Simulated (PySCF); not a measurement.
# CrF₆ (-2): ligand-field states, part 2 of 2

PySCF 2.14.0. Atoms count from 0. The steps go on from the part before.

### 6 Ligand-field states: state-averaged CASSCF (axial bond length × 1.1) in water

What the job is given:

```
{"job": {"kind": "lf", "basis": {"metal": "x2c-TZVPall", "ligand": "x2c-SVPall"}, "nevpt": true, "solvent": "water", "reuse": true}, "charge": -2, "metal": "Cr", "open_shell": "d2"}
Cr     0.000000     0.000000     0.000000
F      0.000000     0.000000     2.035000
F      0.000000     0.000000    -2.035000
F      1.850000     0.000000     0.000000
F     -1.850000     0.000000     0.000000
F      0.000000     1.850000     0.000000
F     -0.000000    -1.850000     0.000000
```

Method: state-averaged CASSCF of the metal d shell, SC-NEVPT2 on the averaged canonical orbitals, state-interaction spin-orbit coupling.

Log:

```text
basis functions 132, electrons 80, active (2e, 5o)
start from the orbitals of the previous structure
stage 1: DIIS on the effective Fock matrix, level shift 0.30
cycle   1  E = -1646.3583984337  dE = -1.646e+03  max|g| = 1.658e+00
cycle   2  E = -1646.5846701961  dE = -2.263e-01  max|g| = 1.279e-01
cycle   3  E = -1646.5916113249  dE = -6.941e-03  max|g| = 6.664e-02
cycle   4  E = -1646.5876001993  dE =  4.011e-03  max|g| = 7.866e-02
cycle   5  E = -1646.5466887278  dE =  4.091e-02  max|g| = 2.316e-01
cycle   6  E = -1646.3571187147  dE =  1.896e-01  max|g| = 6.060e-01
cycle   7  E = -1645.7068059983  dE =  6.503e-01  max|g| = 1.480e+00
cycle   8  E = -1644.6690949639  dE =  1.038e+00  max|g| = 1.785e+00
cycle   9  E = -1643.8664983336  dE =  8.026e-01  max|g| = 1.712e+00
cycle  10  E = -1643.4564414262  dE =  4.101e-01  max|g| = 1.766e+00
cycle  11  E = -1643.2336119773  dE =  2.228e-01  max|g| = 1.947e+00
cycle  12  E = -1643.1307546600  dE =  1.029e-01  max|g| = 2.136e+00
cycle  13  E = -1643.0088406583  dE =  1.219e-01  max|g| = 2.417e+00
cycle  14  E = -1642.7733508020  dE =  2.355e-01  max|g| = 2.767e+00
cycle  15  E = -1642.4592865536  dE =  3.141e-01  max|g| = 3.149e+00
stage 2: quasi-Newton rotations from the point of smallest gradient
cycle  17  E = -1646.5954585912  dE = -3.847e-03  max|g| = 3.336e-02
cycle  18  E = -1646.5967977128  dE = -1.339e-03  max|g| = 1.957e-02
cycle  19  E = -1646.5969456089  dE = -1.479e-04  max|g| = 4.925e-03
cycle  20  E = -1646.5969753087  dE = -2.970e-05  max|g| = 2.078e-03
cycle  21  E = -1646.5969783193  dE = -3.011e-06  max|g| = 6.068e-04
cycle  22  E = -1646.5969787272  dE = -4.079e-07  max|g| = 1.648e-04
cycle  23  E = -1646.5969787722  dE = -4.494e-08  max|g| = 4.134e-05
cycle  24  E = -1646.5969787759  dE = -3.759e-09  max|g| = 1.200e-05
cycle  25  E = -1646.5969787761  dE = -1.987e-10  max|g| = 3.449e-06
converged average energy = -1646.5969787761

 mult deg   label        CASSCF/cm-1   NEVPT2/cm-1
   3   1   3A2g                0.0           0.0
   3   2   3Eg              1340.6        1949.0
   1   1   1B2g            15012.9       13292.7
   1   1   1B1g            15676.8       13599.8
   1   2   1Eg             16762.5       15405.1
   1   1   1A1g            17700.0       16160.7
   3   1   3B2g            13991.4       18271.6
   3   2   3Eg             17004.4       20989.4
   3   2   3Eg             29115.9       29906.0
   1   1   1A1g            32319.8       30624.1
   1   2   1Eg             30888.8       32290.7
   1   1   1B2g            30704.7       32469.2
   3   1   3A2g            35166.4       36385.6
   1   2   1Eg             37548.2       39581.3
   3   1   3B1g            34246.1       42420.2
   1   1   1A2g            41536.4       43792.9
   1   1   1A1g            48602.3       52249.0
   1   1   1B1g            50509.9       55552.3
   1   1   1A1g            73842.1       73273.1

spin-orbit levels / cm-1
      0.00  x1  3A2g 0.98
     22.04  x2  3A2g 0.99
   1814.46  x1  3Eg 1.00
   1824.96  x1  3Eg 1.00
   2012.37  x2  3Eg 0.99
   2159.35  x1  3Eg 1.00
   2194.79  x1  3Eg 0.98
  13321.15  x1  1B2g 1.00
  13649.12  x1  1B1g 1.00
  15426.32  x2  1Eg 0.99
  16206.58  x1  1A1g 1.00
  18322.77  x1  3B2g 1.00
  18340.58  x2  3B2g 0.99
  21000.86  x1  3Eg 1.00
  21011.88  x1  3Eg 1.00
  21043.64  x2  3Eg 1.00
  21083.02  x1  3Eg 1.00
  21086.68  x1  3Eg 1.00
  29853.83  x1  3Eg 0.97 1A1g 0.03
  29888.84  x1  3Eg 1.00
  29952.70  x2  3Eg 1.00
  30014.75  x1  3Eg 0.99
  30028.79  x1  3Eg 1.00
  30698.94  x1  1A1g 0.97 3Eg 0.03
  32342.69  x2  1Eg 1.00
  32526.32  x1  1B2g 0.99
  36435.31  x2  3A2g 1.00
  36445.97  x1  3A2g 1.00
  39627.02  x2  1Eg 0.99
  42483.51  x1  3B1g 1.00
```

Wall time 6.7 s (1 thread of Arm Neoverse V1, shared host); peak memory 0.32 GiB.

Warnings kept with the result: strongly covalent, metal-shell active space is small for this complex.

From this job:

| quantity | value |
| --- | --- |
| spin-orbit constant ζ | 270 cm⁻¹ |

Powder susceptibility:

| T (K) | χT (cm³ K/mol) | μ(eff) |
| --- | --- | --- |
| 2 | 0.091 | 0.85 |
| 20 | 0.660 | 2.30 |
| 100 | 0.825 | 2.57 |
| 300 | 0.903 | 2.69 |

### 7 Ligand-field states: state-averaged CASSCF (axial bond length × 1.2) in water

Settings changed since step 6:

```diff
@@ -2,4 +2,4 @@
 Cr     0.000000     0.000000     0.000000
-F      0.000000     0.000000     2.035000
-F      0.000000     0.000000    -2.035000
+F      0.000000     0.000000     2.220000
+F      0.000000     0.000000    -2.220000
 F      1.850000     0.000000     0.000000
```

With the program's defaults for keys left out, this is: state-averaged CASSCF of the metal d shell, SC-NEVPT2 on the averaged canonical orbitals, state-interaction spin-orbit coupling.

Log:

```text
basis functions 132, electrons 80, active (2e, 5o)
start from the orbitals of the previous structure
stage 1: DIIS on the effective Fock matrix, level shift 0.30
cycle   1  E = -1646.0308297133  dE = -1.646e+03  max|g| = 2.630e+00
cycle   2  E = -1646.5233396441  dE = -4.925e-01  max|g| = 2.121e-01
cycle   3  E = -1646.4612910261  dE =  6.205e-02  max|g| = 3.755e-01
cycle   4  E = -1646.3759183716  dE =  8.537e-02  max|g| = 4.544e-01
cycle   5  E = -1646.1691025087  dE =  2.068e-01  max|g| = 9.147e-01
cycle   6  E = -1644.2832496896  dE =  1.886e+00  max|g| = 1.847e+00
cycle   7  E = -1643.4030928165  dE =  8.802e-01  max|g| = 1.727e+00
cycle   8  E = -1643.4303651661  dE = -2.727e-02  max|g| = 1.885e+00
cycle   9  E = -1643.1863298410  dE =  2.440e-01  max|g| = 2.537e+00
cycle  10  E = -1642.8818512832  dE =  3.045e-01  max|g| = 3.015e+00
cycle  11  E = -1642.9756672916  dE = -9.382e-02  max|g| = 2.503e+00
cycle  12  E = -1643.0856019114  dE = -1.099e-01  max|g| = 3.198e+00
cycle  13  E = -1642.8759684762  dE =  2.096e-01  max|g| = 3.413e+00
cycle  14  E = -1642.0694083357  dE =  8.066e-01  max|g| = 2.662e+00
cycle  15  E = -1643.3935845800  dE = -1.324e+00  max|g| = 2.497e+00
stage 2: quasi-Newton rotations from the point of smallest gradient
cycle  17  E = -1646.5552901718  dE = -3.195e-02  max|g| = 3.851e-02
cycle  18  E = -1646.5564282231  dE = -1.138e-03  max|g| = 1.587e-02
cycle  19  E = -1646.5566635382  dE = -2.353e-04  max|g| = 3.159e-03
cycle  20  E = -1646.5566759836  dE = -1.245e-05  max|g| = 1.821e-03
cycle  21  E = -1646.5566807112  dE = -4.728e-06  max|g| = 9.413e-04
cycle  22  E = -1646.5566812803  dE = -5.692e-07  max|g| = 1.536e-04
cycle  23  E = -1646.5566813396  dE = -5.922e-08  max|g| = 3.757e-05
cycle  24  E = -1646.5566813470  dE = -7.469e-09  max|g| = 1.524e-05
cycle  25  E = -1646.5566813474  dE = -3.645e-10  max|g| = 4.903e-06
converged average energy = -1646.5566813474

 mult deg   label        CASSCF/cm-1   NEVPT2/cm-1
   3   1   3A2g                0.0           0.0
   3   2   3Eg              2002.8        2971.8
   1   1   1B2g            14766.5       13188.2
   1   1   1B1g            15636.7       13588.6
   3   1   3B2g            11092.6       15118.4
   1   2   1Eg             17589.3       16548.3
   1   1   1A1g            18831.9       17500.1
   3   2   3Eg             15224.9       18273.4
   1   2   1Eg             27197.6       28099.4
   1   1   1B2g            28112.7       29570.2
   3   2   3Eg             28641.5       30211.6
   1   1   1A1g            30322.9       30381.7
   3   1   3A2g            37518.4       39191.1
   3   1   3B1g            31732.0       39815.3
   1   2   1Eg             38661.2       41061.8
   1   1   1A1g            44998.6       45989.6
   1   1   1A2g            43903.9       46587.9
   1   1   1B1g            48058.9       52939.5
   1   1   1A1g            74811.4       75005.0

spin-orbit levels / cm-1
      0.00  x1  3A2g 0.99
     18.59  x2  3A2g 0.99
   2850.01  x1  3Eg 1.00
   2866.14  x1  3Eg 1.00
   3020.71  x2  3Eg 0.99
   3147.55  x1  3Eg 1.00
   3175.15  x1  3Eg 0.99
  13190.04  x1  1B2g 0.99
  13630.64  x1  1B1g 1.00
  15116.94  x2  3B2g 0.97
  15167.04  x1  3B2g 1.00
  16626.45  x2  1Eg 0.97
  17519.35  x1  1A1g 0.97
  18292.46  x1  3Eg 1.00
  18318.07  x2  3Eg 1.00
  18322.60  x1  3Eg 0.99
  18344.43  x1  3Eg 1.00
  18364.58  x1  3Eg 0.97
  28142.43  x2  1Eg 1.00
  29576.07  x1  1B2g 0.96 3Eg 0.04
  30189.13  x1  3Eg 0.88 1A1g 0.12
  30226.81  x1  3Eg 1.00
  30254.10  x2  3Eg 1.00
  30284.29  x1  3Eg 1.00
  30312.93  x1  3Eg 0.96 1B2g 0.04
  30454.66  x1  1A1g 0.88 3Eg 0.12
  39226.37  x2  3A2g 0.99
  39239.97  x1  3A2g 1.00
  39834.02  x2  3B1g 0.97
  39871.64  x1  3B1g 1.00
```

It took 6.8 s on 1 thread of Arm Neoverse V1, shared host; peak memory 0.31 GiB.

Warnings kept with the result: strongly covalent, metal-shell active space is small for this complex.

In short:

| quantity | value |
| --- | --- |
| spin-orbit constant ζ | 270 cm⁻¹ |

Powder susceptibility:

| T (K) | χT (cm³ K/mol) | μ(eff) |
| --- | --- | --- |
| 2 | 0.116 | 0.96 |
| 20 | 0.732 | 2.42 |
| 100 | 0.860 | 2.62 |
| 300 | 0.922 | 2.72 |

### 8 The runs side by side

From the NEVPT2 states (cm⁻¹; the spread is that of the fitted one-electron ligand-field levels):

| step | setting | ground state | next state | orbital spread | Racah B | ζ | μ(eff), 300 K |
| --- | --- | --- | --- | --- | --- | --- | --- |
| 2 | as given | 3T1g | 1T2g at 13300 | 22934 | 865 | 270 | 2.43 |
| 3 | axial bond length × 0.9 | 3Eg | 3A2g at 3660 | 33941 | 882 | 269 | 2.51 |
| 4 | axial bond length × 0.95 | 3Eg | 3A2g at 1551 | 27817 | 873 | 270 | 2.51 |
| 5 | axial bond length × 1.05 | 3A2g | 3Eg at 1133 | 23994 | 876 | 270 | 2.62 |
| 6 | axial bond length × 1.1 | 3A2g | 3Eg at 1949 | 24740 | 907 | 270 | 2.69 |
| 7 | axial bond length × 1.2 | 3A2g | 3Eg at 2972 | 26067 | 965 | 270 | 2.72 |

### 9 Outcome

What follows sums up all 2 parts.

| quantity | value |
| --- | --- |
| spin-orbit constant ζ (step 2, state-averaged CASSCF in water) | 270 cm⁻¹ |
| ground multiplicity, μ(eff) at 300 K (step 2, 6 donors at 1.85 Å) | 3, 2.43 μB |
| ground multiplicity, μ(eff) at 300 K (step 3, 6 donors at 1.67 to 1.85 Å) | 3, 2.51 μB |
| ground multiplicity, μ(eff) at 300 K (step 4, 6 donors at 1.76 to 1.85 Å) | 3, 2.51 μB |
| ground multiplicity, μ(eff) at 300 K (step 5, 6 donors at 1.85 to 1.94 Å) | 3, 2.62 μB |
| ground multiplicity, μ(eff) at 300 K (step 6, 6 donors at 1.85 to 2.04 Å) | 3, 2.69 μB |
| ground multiplicity, μ(eff) at 300 K (step 7, 6 donors at 1.85 to 2.22 Å) | 3, 2.72 μB |

What this shows: In step 2, χT goes from 0.05 at 2 K to 0.74 cm³ K/mol at 300 K, as higher levels fill or mix in. The spread of the ligand-field levels runs from 22934 cm⁻¹ (as given) to 33941 cm⁻¹ (axial bond length × 0.9); μ(eff) at 300 K: 2.43 to 2.72 μB. The bonding is strongly covalent, and an active space of the metal's shell alone is small for it, so these values are rough.
